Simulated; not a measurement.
I need a single point in a Gaussian basis of C₂H₆AlNOSi, SMILES C=N[SiH]1[CH2][Al]1[OH]. Use the program through its Python package. Use: PBE0, 6-31G* basis, multiplicity 1, D3BJ dispersion.

| atom | x (Å) | y (Å) | z (Å) |
| --- | --- | --- | --- |
| C | -0.2776 | -2.4709 | 0.6770 |
| N | -0.4535 | -1.2610 | 1.1827 |
| Si | 0.6661 | 0.0540 | 0.8089 |
| C | 0.7183 | 0.4731 | -1.0049 |
| Al | -0.3237 | 1.9533 | -0.2110 |
| O | -1.2944 | 3.5339 | -0.2249 |
| H | 0.5146 | -2.6568 | -0.0123 |
| H | -1.0075 | -3.1822 | 0.9017 |
| H | 2.1034 | -0.2272 | 1.2004 |
| H | 1.6329 | 0.7333 | -1.4076 |
| H | 0.0141 | -0.2347 | -1.5801 |
| H | -2.2156 | 3.2300 | -0.2959 |

Script `c2h6alnosi.py`:
```python
"""Electronic structure of the C2H6AlNOSi molecule."""

from pathlib import Path

import dft as az

BASIS_SET = "6-31G*"
FUNCTIONAL = "pbe0"
DISPERSION = "d3bj"

GEOMETRY = """
C    -0.27760   -2.47090    0.67700
N    -0.45350   -1.26100    1.18270
Si    0.66610    0.05400    0.80890
C     0.71830    0.47310   -1.00490
Al   -0.32370    1.95330   -0.21100
O    -1.29440    3.53390   -0.22490
H     0.51460   -2.65680   -0.01230
H    -1.00750   -3.18220    0.90170
H     2.10340   -0.22720    1.20040
H     1.63290    0.73330   -1.40760
H     0.01410   -0.23470   -1.58010
H    -2.21560    3.23000   -0.29590
"""


def main() -> None:
    molecule = az.Crystal.molecule()
    for line in GEOMETRY.strip().splitlines():
        symbol, *xyz = line.split()
        molecule = molecule.atom(symbol, [float(v) for v in xyz])

    model = (
        molecule.calculation()
        .basis(gaussian=BASIS_SET)
        .functional(FUNCTIONAL, dispersion=DISPERSION)
        .orbitals()
    )
    outcome = model.run(threads=1, backend="cpu", runs_dir="runs")
    data = outcome.report

    for key in ("converged", "free_energy_ev", "reference_energy_ev", "n_frozen", "n_occupied", "n_virtual"):
        print(f"{key:22s} {data[key]}")

    lines = Path(data["orbitals_path"]).read_text().splitlines()
    field_of = lambda key: [line.split("=")[1].strip() for line in lines if line.startswith(key)]
    orbitals = [(27.211386 * float(e), s, float(n)) for e, s, n in zip(field_of("Ene="), field_of("Spin="), field_of("Occup="))]
    homo = max(e for e, _, n in orbitals if n > 0.5)
    lumo = min(e for e, _, n in orbitals if n < 0.5)
    for e, spin, n in sorted(orbitals):
        if homo - 6 < e < lumo + 5:
            print(f"{spin:6s} {e:10.3f} eV  occupation {n:.0f}")


if __name__ == "__main__":
    main()
```

Running `python c2h6alnosi.py` prints:
```text
converged              True
free_energy_ev         -20168.05422472406
reference_energy_ev    -20167.804269627442
n_frozen               0
n_occupied             [30, 30]
n_virtual              [80, 80]
Alpha     -10.676 eV  occupation 2
Alpha      -9.893 eV  occupation 2
Alpha      -9.189 eV  occupation 2
Alpha      -8.746 eV  occupation 2
Alpha      -7.682 eV  occupation 2
Alpha      -6.891 eV  occupation 2
Alpha      -5.421 eV  occupation 2
Alpha      -1.832 eV  occupation 0
Alpha      -1.169 eV  occupation 0
Alpha      -0.867 eV  occupation 0
Alpha       1.072 eV  occupation 0
Alpha       1.825 eV  occupation 0
Alpha       1.942 eV  occupation 0
Alpha       3.006 eV  occupation 0
```

Caveats:
- Total energies depend on the basis set; only differences at equal settings carry meaning.
- The geometry is a force-field or estimated start, not a minimum of this method, and the basis set is short of its limit.
- Alpha marks a spatial orbital of a restricted run, filled by both spins.
- Total less reference energy is the dispersion correction.
- Levels such as HOMO and LUMO are orbital energies: with these approximate functionals they aren't the ionisation energy and electron affinity, and their gap isn't the fundamental gap.
- Timing: 6.1 s on 1 thread of Arm Neoverse V1, with other jobs on the host, peak memory 0.29 GiB.

(Lines on the test bed's own set-up are left out of the output.)
